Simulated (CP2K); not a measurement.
**SiF4 (silicon tetrafluoride): SCS-MP2/ccGRB-D (density fitting, core potential, ngrids 5, wfc cutoff 200 Ry)**

Aim: the energy change on altering one bond length of SiF4 (silicon tetrafluoride) at SCS-MP2/ccGRB-D (density fitting, core potential, ngrids 5, wfc cutoff 200 Ry), from 2 runs. 

Program for the calculation: CP2K 2026.2.

2 further runs of the same task are left out: 2 set aside as unsound or not needed.

### 1 The structure to begin with

SiF4 has 5 atoms, charge 0, and is taken as a singlet. SMILES: `F[Si](F)(F)F`. The coordinates come from a PBE0-D4/def2-TZVP relaxation.

Bond lengths: F1–Si2 1.562 Å, Si2–F3 1.562 Å, Si2–F4 1.562 Å, Si2–F5 1.562 Å. Angles: F1–Si2–F3 109.5°, F1–Si2–F4 109.5°, F1–Si2–F5 109.5°, F3–Si2–F4 109.5°, F3–Si2–F5 109.5°, F4–Si2–F5 109.5°.

### 2 A single-point energy at SCS-MP2/ccGRB-D (density fitting, core potential, ngrids 5, wfc cutoff 200 Ry)

File gas.inp:

```
&GLOBAL
 PROJECT gas
 RUN_TYPE ENERGY
 PRINT_LEVEL MEDIUM
&END GLOBAL
&FORCE_EVAL
 METHOD QUICKSTEP
 &DFT
  BASIS_SET_FILE_NAME BASIS_ccGRB_UZH
  POTENTIAL_FILE_NAME POTENTIAL_UZH
  AUTO_BASIS RI_AUX MEDIUM
  &QS
   METHOD GAPW
   EPS_DEFAULT 1.0E-10
  &END QS
  # real-space grids
  &MGRID
   CUTOFF 320
   REL_CUTOFF 40
   NGRIDS 5
  &END MGRID
  # isolated system
  &POISSON
   PERIODIC NONE
   POISSON_SOLVER MULTIPOLE
  &END POISSON
  &SCF
   SCF_GUESS ATOMIC
   EPS_SCF 1.0E-06
   MAX_SCF 150
   ADDED_MOS 10
   &DIAGONALIZATION
    ALGORITHM STANDARD
   &END DIAGONALIZATION
   &MIXING
    METHOD DIRECT_P_MIXING
    ALPHA 0.4
   &END MIXING
  &END SCF
  # exchange and correlation
  &XC
   &XC_FUNCTIONAL NONE
   &END XC_FUNCTIONAL
   &HF
    FRACTION 1
    &SCREENING
     EPS_SCHWARZ 1.0E-09
    &END SCREENING
    &MEMORY
     MAX_MEMORY 1050
    &END MEMORY
   &END HF
   &WF_CORRELATION
    &RI_MP2
    &END RI_MP2
    SCALE_S 1.2
    SCALE_T 0.333333
    MEMORY 900
    &INTEGRALS
     ERI_METHOD GPW
     &WFC_GPW
      CUTOFF 200
      REL_CUTOFF 35
     &END WFC_GPW
    &END INTEGRALS
   &END WF_CORRELATION
  &END XC
  &PRINT
   &MOMENTS
    PERIODIC F
    REFERENCE COM
    MAX_MOMENT 1
   &END MOMENTS
   &MO ON
    ENERGIES T
    OCCUPATION_NUMBERS T
    NDIGITS 6
    &EACH
     QS_SCF 0
    &END EACH
    ADD_LAST NUMERIC
   &END MO
   &HIRSHFELD OFF
   &END HIRSHFELD
  &END PRINT
 &END DFT
 &SUBSYS
  # box in angstrom
  &CELL
   ABC 9.4 9.1 9.5
   PERIODIC NONE
  &END CELL
  &COORD
   F      4.676185     3.669765     5.983750
   Si     4.532985     4.461695     4.645290
   F      3.485885     5.606115     4.827040
   F      4.055755     3.493885     3.516250
   F      5.914115     5.077015     4.254120
  &END COORD
  &KIND F
   BASIS_SET ccGRB-D-q7
   POTENTIAL GTH-PBE0-q7
  &END KIND
  &KIND Si
   BASIS_SET ccGRB-D-q4
   POTENTIAL GTH-PBE0-q4
  &END KIND
 &END SUBSYS
&END FORCE_EVAL
```

Started as:

```bash
$ OMP_NUM_THREADS=1 cp2k.psmp -i gas.inp -o gas.out
```

The log of the run:

```text
CP2K| version string:                                       CP2K version 2026.2
[...]
 GLOBAL| Method name                                                        CP2K
[...]
 GLOBAL| Run type                                                         ENERGY
[...]
 DFT| Spin restricted Kohn-Sham (RKS) calculation                            RKS
 DFT| Multiplicity                                                             1
[...]
 DFT| Charge                                                                   0
[...]
 QS| Method:                                                                GAPW
[...]
 QS| Density cutoff [a.u.]:                                                160.0
[...]
 QS| Relative density cutoff [a.u.]:                                        20.0
[...]
                             - Atoms:                                          5
[...]
                             - Spherical basis functions:                     65
[...]
 Number of electrons:                                                         32
[...]
     1 P_Mix/Diag. 0.40E+00    0.9     1.56228219       -99.3018852622 -9.93E+01
[...]
    13 DIIS/Diag.  0.12E-05    0.2     0.00000037       -99.5804351959 -1.45E-10
  *** SCF run converged in    13 steps ***
[...]
  Overlap energy of the core charge distribution:               0.00000008304092
  Self energy of the core charge distribution:               -272.49933249826455
  Core Hamiltonian energy:                                     75.90237417074141
  Hartree energy:                                              61.29700504657949
  Exchange-correlation energy:                                  0.00000000000000
  Hartree-Fock Exchange energy:                               -18.81522798131374
[...]
                     Mulliken Population Analysis
 #  Atom  Element  Kind  Atomic population                           Net charge
       1     F        1          7.276938                             -0.276938
       2     Si       2          2.892140                              1.107860
       3     F        1          7.276982                             -0.276982
       4     F        1          7.277007                             -0.277007
       5     F        1          7.276933                             -0.276933
 # Total charge                             32.000000                 -0.000000
[...]
  Dipole moment [Debye]
    X=  0.3374264E-03 Y=  0.9976923E-04 Z=  0.2151648E-03  Total=      0.0004124
[...]
 ENERGY| Total FORCE_EVAL ( QS ) energy [hartree]           -100.318131971064005
[...]
```

It took 42 s on 1 thread of Arm Neoverse V2, shared host; peak memory 0.63 GiB.

### 3 The distorted shape

File run.inp:

```
&FORCE_EVAL
 METHOD QS
 &DFT
  BASIS_SET_FILE_NAME BASIS_ccGRB_UZH
  POTENTIAL_FILE_NAME POTENTIAL_UZH
  AUTO_BASIS RI_AUX MEDIUM
  CHARGE 0
  MULTIPLICITY 1
  &QS
   METHOD GAPW
   EPS_DEFAULT 1.0E-10
  &END QS
  &MGRID
   CUTOFF 320
   REL_CUTOFF 40
   NGRIDS 5
  &END MGRID
  &POISSON
   PERIODIC NONE
   POISSON_SOLVER MULTIPOLE
  &END POISSON
  &SCF
   SCF_GUESS ATOMIC
   EPS_SCF 1.0E-06
   MAX_SCF 150
   ADDED_MOS 10
   &DIAGONALIZATION
    ALGORITHM STANDARD
   &END DIAGONALIZATION
   &MIXING
    METHOD DIRECT_P_MIXING
    ALPHA 0.4
   &END MIXING
  &END SCF
  &XC
   &XC_FUNCTIONAL NONE
   &END XC_FUNCTIONAL
   &HF
    FRACTION 1
    &SCREENING
     EPS_SCHWARZ 1.0E-09
     SCREEN_ON_INITIAL_P F
    &END SCREENING
    &INTERACTION_POTENTIAL
     POTENTIAL_TYPE COULOMB
    &END INTERACTION_POTENTIAL
    &MEMORY
     MAX_MEMORY 1050
    &END MEMORY
   &END HF
   &WF_CORRELATION
    &RI_MP2
    &END RI_MP2
    SCALE_S 1.2
    SCALE_T 0.333333
    MEMORY 900
    &INTEGRALS
     ERI_METHOD GPW
     &WFC_GPW
      CUTOFF 200
      REL_CUTOFF 35
     &END WFC_GPW
    &END INTEGRALS
   &END WF_CORRELATION
  &END XC
  &PRINT
   &MOMENTS
    PERIODIC F
    REFERENCE COM
    MAX_MOMENT 1
   &END MOMENTS
   &MO ON
    ENERGIES T
    OCCUPATION_NUMBERS T
    NDIGITS 6
    &EACH
     QS_SCF 0
    &END EACH
    ADD_LAST NUMERIC
   &END MO
   &HIRSHFELD OFF
   &END HIRSHFELD
  &END PRINT
 &END DFT
 &SUBSYS
  &CELL
   ABC [angstrom] 9.8 9.5 9.5
   PERIODIC NONE
  &END CELL
  &COORD
   F      5.059428     3.669492     5.983750
   Si     4.916228     4.461422     4.645290
   F      3.502643     6.006388     4.890653
   F      4.438998     3.493612     3.516250
   F      6.297358     5.076742     4.254120
  &END COORD
  &KIND F
   BASIS_SET ccGRB-D-q7
   POTENTIAL GTH-PBE0-q7
  &END KIND
  &KIND Si
   BASIS_SET ccGRB-D-q4
   POTENTIAL GTH-PBE0-q4
  &END KIND
 &END SUBSYS
&END FORCE_EVAL

&GLOBAL
 PROJECT run
 RUN_TYPE ENERGY
 PRINT_LEVEL MEDIUM
&END GLOBAL
```

Started as:

```bash
$ OMP_NUM_THREADS=1 cp2k.psmp -i run.inp -o run.out
```

The log of the run:

```text
CP2K| version string:                                       CP2K version 2026.2
[...]
 GLOBAL| Method name                                                        CP2K
[...]
 GLOBAL| Run type                                                         ENERGY
[...]
 DFT| Spin restricted Kohn-Sham (RKS) calculation                            RKS
 DFT| Multiplicity                                                             1
[...]
 DFT| Charge                                                                   0
[...]
 QS| Method:                                                                GAPW
[...]
 QS| Density cutoff [a.u.]:                                                160.0
[...]
 QS| Relative density cutoff [a.u.]:                                        20.0
[...]
                             - Atoms:                                          5
[...]
                             - Spherical basis functions:                     65
[...]
 Number of electrons:                                                         32
[...]
     1 P_Mix/Diag. 0.40E+00    0.8     1.57645368       -98.9782600705 -9.90E+01
[...]
    17 DIIS/Diag.  0.12E-05    0.3     0.00000046       -99.4918771322 -8.40E-12
  *** SCF run converged in    17 steps ***
[...]
  Overlap energy of the core charge distribution:               0.00000006228160
  Self energy of the core charge distribution:               -272.49933249826455
  Core Hamiltonian energy:                                     75.26707625798451
  Hartree energy:                                              61.76978354947683
  Exchange-correlation energy:                                  0.00000000000000
  Hartree-Fock Exchange energy:                               -18.64154109878640
[...]
                     Mulliken Population Analysis
 #  Atom  Element  Kind  Atomic population                           Net charge
       1     F        1          7.251599                             -0.251599
       2     Si       2          2.725148                              1.274852
       3     F        1          7.520404                             -0.520404
       4     F        1          7.251545                             -0.251545
       5     F        1          7.251304                             -0.251304
 # Total charge                             32.000000                 -0.000000
[...]
  Dipole moment [Debye]
    X=  0.1500544E+01 Y= -0.1641773E+01 Z= -0.2594804E+00  Total=      2.2392814
[...]
 ENERGY| Total FORCE_EVAL ( QS ) energy [hartree]           -100.250567884505045
[...]
```

Run time: 53 s. Hardware: 1 thread of Arm Neoverse V2, shared host; peak memory 0.65 GiB.

### 4 What came out

Level: SCS-MP2/ccGRB-D (density fitting, core potential, ngrids 5, wfc cutoff 200 Ry).

| quantity | value |
| --- | --- |
| first shape: total energy | -100.31813 Eh |
| first shape: dipole moment (of the density that the program reports) | 0.00 D |
| first shape: HOMO energy (Hartree–Fock orbitals) | -18.53 eV |
| first shape: LUMO energy (Hartree–Fock orbitals) | 4.37 eV |
| first shape: HOMO–LUMO gap (Hartree–Fock orbitals) | 22.90 eV |
| first shape: correlation energy | -737.7 mEh |
| distorted shape: total energy | -100.25057 Eh |
| distorted shape: dipole moment (of the density that the program reports) | 2.24 D |
| distorted shape: HOMO energy (Hartree–Fock orbitals) | -16.25 eV |
| distorted shape: LUMO energy (Hartree–Fock orbitals) | 1.65 eV |
| distorted shape: HOMO–LUMO gap (Hartree–Fock orbitals) | 17.90 eV |
| distorted shape: correlation energy | -758.7 mEh |
| energy change with the Si2–F3 bond stretched from 1.562 to 2.108 Å | 1.839 eV |

With the Si2–F3 bond stretched from 1.562 to 2.108 Å the energy rises by 1.84 eV (177 kJ/mol). The first shape isn't relaxed at this level, so the change isn't measured from a minimum.
